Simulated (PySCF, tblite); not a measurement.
# C4H5FGeO2: geometry, infrared bands and NMR shifts

Aim: predict the infrared bands and NMR shifts of C4H5FGeO2 (`CC(=O)C1=[C](F)[GeH2][O]1`).

Programs: tblite 0.8.0 and PySCF 2.14.0, with density-fitted response routines of our own. Each step states its level of theory. These are calculated values for one molecule in the gas phase, unless marked as measured. Atoms are numbered from 0 throughout.

## 1. The molecule as given

13 atoms, charge 0, multiplicity 1; geometry from: force field or distance geometry start.

Bonds of the start (Å): C0–C1 1.48, C1–O2 1.26, C1–C3 1.47, C3–C4 1.39, C4–F5 1.36, C4–Ge6 1.81, Ge6–O7 1.74, O7–C3 1.46, C0–H8 1.11, C0–H9 1.12, C0–H10 1.11, Ge6–H11 1.54, Ge6–H12 1.56.

## 2. Geometry optimisation with GFN2-xTB

The job: settings as JSON, then the geometry in Å.

```
{"job": {"kind": "relax", "xc": "GFN2-xTB", "basis": "xTB"}, "charge": 0, "multiplicity": 1}
C     -2.273800     0.453400     0.399400
C     -1.220600    -0.493900    -0.034500
O     -1.518500    -1.597100    -0.560800
C      0.193800    -0.154700     0.176800
C      1.347400    -0.868300    -0.108400
F      1.581800    -2.071300    -0.691900
Ge     2.433000     0.426900     0.540300
O      0.814800     1.016300     0.777400
H     -2.150600     1.417300    -0.134000
H     -3.292600     0.045300     0.172300
H     -2.214100     0.631300     1.492300
H      3.189600     1.185400    -0.567000
H      3.105600     0.009900     1.884400
```

Command:

```
$ OMP_NUM_THREADS=1 python probes_run.py task.json out
```

The driver reads the jobs from task.json and runs them one after another.

The program printed:

```text
step      E/eV     max force
  0    -702.46744    3.858
  1    -702.84678    3.301
  2    -702.94465    1.351
  3    -703.00195    0.724
  4    -703.06051    0.669
  5    -703.09346    0.631
  6    -703.14043    0.742
  7    -703.17775    0.767
  8    -703.21223    0.525
  9    -703.23264    0.336
 10    -703.24366    0.254
 11    -703.25103    0.241
 12    -703.25727    0.251
 13    -703.26235    0.177
 14    -703.26510    0.124
 15    -703.26707    0.155
 16    -703.26999    0.184
 17    -703.27387    0.239
 18    -703.27816    0.219
 19    -703.28237    0.163
 20    -703.28698    0.180
 21    -703.29245    0.229
 22    -703.29821    0.216
 23    -703.30235    0.164
 24    -703.30464    0.155
 25    -703.30622    0.135
 26    -703.30774    0.113
 27    -703.30900    0.078
 28    -703.30958    0.039
 29    -703.30972    0.016
 30    -703.30976    0.012
 31    -703.30977    0.008
```

The steps of the relaxation:

| step | energy from step 0 (eV) | largest force (eV/Å) |
| --- | --- | --- |
| 0 | 0.0000 | 3.8582 |
| 1 | -0.3793 | 3.3013 |
| 2 | -0.4772 | 1.3513 |
| 3 | -0.5345 | 0.7239 |
| 4 | -0.5931 | 0.6688 |
| 5 | -0.6260 | 0.6306 |
| 6 | -0.6730 | 0.7416 |
| 7 | -0.7103 | 0.7672 |
| 8 | -0.7448 | 0.5251 |
| 9 | -0.7652 | 0.3356 |
| 10 | -0.7762 | 0.2543 |
| 11 | -0.7836 | 0.2411 |
| 12 | -0.7898 | 0.2507 |
| 13 | -0.7949 | 0.1774 |
| 14 | -0.7977 | 0.1242 |
| 15 | -0.7996 | 0.1546 |
| 16 | -0.8025 | 0.1840 |
| 17 | -0.8064 | 0.2390 |
| 18 | -0.8107 | 0.2191 |
| 19 | -0.8149 | 0.1630 |
| 20 | -0.8195 | 0.1802 |
| 21 | -0.8250 | 0.2293 |
| 22 | -0.8308 | 0.2163 |
| 23 | -0.8349 | 0.1642 |
| 24 | -0.8372 | 0.1550 |
| 25 | -0.8388 | 0.1348 |
| 26 | -0.8403 | 0.1135 |
| 27 | -0.8416 | 0.0781 |
| 28 | -0.8421 | 0.0392 |
| 29 | -0.8423 | 0.0164 |
| 30 | -0.8423 | 0.0122 |
| 31 | -0.8423 | 0.0081 |

Distances of close pairs at the start and the end, largest changes first:

| bond | before (Å) | after (Å) | change (Å) |
| --- | --- | --- | --- |
| C4–Ge6 | 1.810 | 1.963 | +0.153 |
| Ge6–O7 | 1.738 | 1.876 | +0.137 |
| C3–O7 | 1.455 | 1.378 | -0.077 |
| Ge6–H12 | 1.560 | 1.509 | -0.051 |
| C1–O2 | 1.258 | 1.208 | -0.050 |
| C3–C4 | 1.386 | 1.346 | -0.040 |
| C0–H9 | 1.121 | 1.086 | -0.035 |
| Ge6–H11 | 1.541 | 1.509 | -0.032 |

The final coordinates are the input of the step that follows.

## 3. Harmonic vibrations with GFN2-xTB

The job: settings as JSON, then the geometry in Å.

```
{"job": {"kind": "ir", "xc": "GFN2-xTB", "basis": "xTB"}, "charge": 0, "multiplicity": 1}
C     -2.141447     0.485671     0.419063
C     -1.239962    -0.605317    -0.078398
O     -1.620823    -1.631717    -0.588223
C      0.199796    -0.318054     0.109449
C      1.299363    -1.031136    -0.195865
F      1.426304    -2.223844    -0.765632
Ge     2.418803     0.405860     0.536193
O      0.606088     0.862025     0.693077
H     -1.898872     1.411855    -0.098203
H     -3.181714     0.220203     0.254978
H     -1.953600     0.649125     1.478410
H      3.080086     1.437315    -0.344672
H      3.001590     0.338499     1.926320
```

The program printed:

```text
mode    cm-1     km/mol
  1      41.8      5.98
  2      95.1      0.47
  3     107.1      1.49
  4     131.7      0.80
  5     233.1     11.12
  6     267.2      5.89
  7     293.3     23.90
  8     332.1      3.03
  9     369.6     16.31
 10     453.2     27.16
 11     487.3      0.70
 12     522.0     60.56
 13     549.0     49.98
 14     582.7     60.35
 15     609.4      4.30
 16     661.3      4.85
 17     752.3    199.39
 18     783.3     81.35
 19     985.8     35.63
 20     986.8     25.35
 21    1113.2     74.97
 22    1151.4    390.06
 23    1268.4     84.79
 24    1362.5     40.09
 25    1435.4     10.01
 26    1438.8     23.16
 27    1619.4    162.24
 28    1745.5    299.45
 29    1879.5    184.07
 30    1966.7    459.77
 31    3023.4      3.58
 32    3035.0      1.79
 33    3063.0     13.96
```

Which atoms move in the most intense modes:

| cm⁻¹ | km/mol | atoms |
| --- | --- | --- |
| 752 | 199.4 | H11 36 %, H12 36 % |
| 783 | 81.3 | C4 26 %, C0 13 %, H11 11 %, H12 11 % |
| 1151 | 390.1 | C3 34 %, C4 28 %, O7 20 %, F5 13 % |
| 1268 | 84.8 | C3 40 %, C1 24 %, C4 18 % |
| 1619 | 162.2 | C4 49 %, C3 43 % |
| 1746 | 299.4 | C1 59 %, O2 35 % |
| 1880 | 184.1 | H11 50 %, H12 49 % |
| 1967 | 459.8 | H12 50 %, H11 48 % |

## 4. NMR shieldings: PBE0/pcSseg-1

The job, as its differences from that of step 3:

```diff
@@ -1,2 +1,2 @@
-{"job": {"kind": "ir", "xc": "GFN2-xTB", "basis": "xTB"}, "charge": 0, "multiplicity": 1}
+{"job": {"kind": "nmr", "xc": "PBE0", "basis": "pcSseg-1"}, "charge": 0, "multiplicity": 1}
 C     -2.141447     0.485671     0.419063
```

With the program's defaults for keys left out, this is: GIAO PBE0/pcSseg-1 NMR shielding, non-relativistic, gas phase.

The program printed:

```text
coarse grid: 56160 points
cycle   1  E = -2481.4381746901  dE =  7.853e-01  |g| = 1.383e+00  |ddm| = 3.657e+00
cycle   2  E = -2478.3263912207  dE =  3.112e+00  |g| = 3.202e+00  |ddm| = 5.200e+00
cycle   3  E = -2481.3541752652  dE = -3.028e+00  |g| = 1.152e+00  |ddm| = 5.047e+00
cycle   4  E = -2481.6788440702  dE = -3.247e-01  |g| = 3.250e-01  |ddm| = 1.013e+00
cycle   5  E = -2481.6992808041  dE = -2.044e-02  |g| = 2.085e-01  |ddm| = 4.611e-01
cycle   6  E = -2481.7097964761  dE = -1.052e-02  |g| = 7.593e-02  |ddm| = 2.084e-01
cycle   7  E = -2481.7106932274  dE = -8.968e-04  |g| = 3.558e-02  |ddm| = 9.065e-02
cycle   8  E = -2481.7109741820  dE = -2.810e-04  |g| = 1.195e-02  |ddm| = 3.689e-02
cycle   9  E = -2481.7109994809  dE = -2.530e-05  |g| = 3.914e-03  |ddm| = 1.265e-02
cycle  10  E = -2481.7110016705  dE = -2.190e-06  |g| = 7.417e-04  |ddm| = 3.565e-03
final grid: 118752 points
cycle  11  E = -2481.7110377763  dE =  1.631e-07  |g| = 1.161e-03  |ddm| = 2.331e-03
cycle  12  E = -2481.7110368172  dE =  9.591e-07  |g| = 2.355e-03  |ddm| = 3.350e-03
cycle  13  E = -2481.7110380877  dE = -1.271e-06  |g| = 2.343e-04  |ddm| = 2.267e-03
cycle  14  E = -2481.7110380984  dE = -1.073e-08  |g| = 3.818e-05  |ddm| = 2.036e-04
cycle  15  E = -2481.7110380986  dE = -2.428e-10  |g| = 1.708e-05  |ddm| = 4.307e-05
converged SCF energy = -2481.7110380986

GIAO shielding tensors (ppm)
atom      isotropic    diamagn.    paramagn.     s11        s22        s33       span
  0 C      156.143     252.734     -96.591    133.486    147.461    187.482     53.996
  1 C       -9.190     243.760    -252.950   -104.313    -15.384     92.128    196.441
  2 O     -343.014     398.172    -741.186   -974.579   -410.567    356.103   1330.683
  3 C       25.093     261.940    -236.847    -50.000     59.548     65.731    115.732
  4 C       30.458     249.686    -219.228    -22.450     48.479     65.346     87.796
  5 F      288.155     471.843    -183.688    222.997    277.004    364.463    141.466
  6 Ge    1301.707    2757.588   -1455.881   1196.131   1225.690   1483.299    287.169
  7 O      277.809     401.195    -123.387    203.282    292.356    337.788    134.505
  8 H       29.175      30.272      -1.097     25.369     29.811     32.344      6.975
  9 H       29.677      28.347       1.330     26.421     27.717     34.892      8.471
 10 H       29.176      29.768      -0.592     25.374     29.805     32.350      6.977
 11 H       25.505      28.340      -2.835     19.688     20.970     35.858     16.170
 12 H       25.509      28.223      -2.715     19.691     20.970     35.865     16.174
```

Run time: 81 s. Hardware: 1 thread of Intel Xeon at 2.50GHz, shared host; peak memory 0.97 GiB.

The references, computed at this level on geometries of the same kind, shield at (ppm): ¹H TMS 31.72, ¹³C TMS 186.9, ¹⁹F CFCl3 170.9, ¹⁷O H2O 336.1, ⁷³Ge GeMe4 1331. Their shielding less the atom's gives the shift. The references are single molecules in the gas phase, so shifts against H2O, NH3, PH3, H3PO4 or CFCl3 are not on the usual liquid scales and can be off by tens of ppm. Atoms listed in one row are averaged.

| atoms | environment | σ (ppm) | δ (ppm) |
| --- | --- | --- | --- |
| C1 | ketone carbonyl carbon | -9.2 | 196.1 |
| C3 | alkene carbon bearing oxygen | 25.1 | 161.8 |
| C4 | β carbon of a C=C–C=O unit | 30.5 | 156.5 |
| C0 | methyl carbon α to a carbonyl | 156.1 | 30.8 |
| H11, H12 | hydrogen on a germanium bonded to C, O, in a 4-membered ring | 25.51 | 6.21 |
| H8, H9, H10 | hydrogen on a methyl carbon α to a carbonyl | 29.34 | 2.37 |
| O2 | ketone oxygen | -343.0 | 679.1 |
| O7 | oxygen bonded to C, Ge, in a 4-membered ring | 277.8 | 58.3 |
| F5 | vinylic fluorine | 288.2 | -117.2 |
| Ge6 | germanium bonded to C, O, 2 H, in a 4-membered ring | 1302 | 29 |

Charges from the same density, by scheme (e):

| atoms | Mulliken | IAO | Hirshfeld | ESP fit |
| --- | --- | --- | --- | --- |
| C0 | -0.24 | -0.48 | -0.13 | -0.67 |
| C1 | 0.21 | 0.37 | 0.15 | 0.74 |
| O2 | -0.34 | -0.40 | -0.23 | -0.50 |
| C3 | 0.16 | 0.11 | 0.02 | 0.00 |
| C4 | 0.00 | 0.01 | -0.03 | -0.13 |
| F5 | -0.23 | -0.22 | -0.07 | -0.09 |
| Ge6 | 0.64 | 0.83 | 0.45 | 0.64 |
| O7 | -0.66 | -0.60 | -0.24 | -0.45 |

Mayer bond orders: C0–C1 1.04, C1–O2 2.04, C1–C3 0.90, C3–C4 1.48, C4–F5 0.99, C4–Ge6 0.96, Ge6–O7 0.74, O7–C3 0.96.

Ring of atoms C3, C4, Ge6, O7: NICS(0) -7.6, NICS(1) -1.4, NICS(1)zz 2.5 ppm (means of both faces).

## 5. Results

```
                                                              quantity                          value
                             strongest single infrared mode (GFN2-xTB)          1967 cm⁻¹, 460 km/mol
                                          zero-point energy (GFN2-xTB)                  47.7 kcal/mol
                                ¹³C shifts against TMS (PBE0/pcSseg-1)  196.1, 161.8, 156.5, 30.8 ppm
¹H shifts against TMS (PBE0/pcSseg-1, means over atoms taken as alike)                 6.21, 2.37 ppm
                                ¹⁷O shifts against H2O (PBE0/pcSseg-1)                679.1, 58.3 ppm
                              ¹⁹F shifts against CFCl3 (PBE0/pcSseg-1)                     -117.2 ppm
                             ⁷³Ge shifts against GeMe4 (PBE0/pcSseg-1)                         29 ppm
```

Relaxing lowered the energy by 0.842 eV in 31 steps; the close pair that moved most is C4–Ge6, from 1.810 to 1.963 Å. No mode is imaginary among the 33: a minimum at this level. The strongest single mode, at 1967 cm⁻¹, moves mainly H12 and H11. Unscaled tight-binding wavenumbers are off by several per cent, some by more. Its intensities can rank the bands wrongly. C1 (ketone carbonyl carbon) lies farthest downfield among carbon, at 196.1 ppm; the double bond to the heteroatom, with no lone-pair donor beside it, deshields it most. At PBE0/pcSseg-1: Shielding is most anisotropic at O2 (span 1331 ppm, paramagnetic term -741 ppm). Spin-orbit coupling is left out, which matters for shieldings and couplings at and beside the heavy atoms.
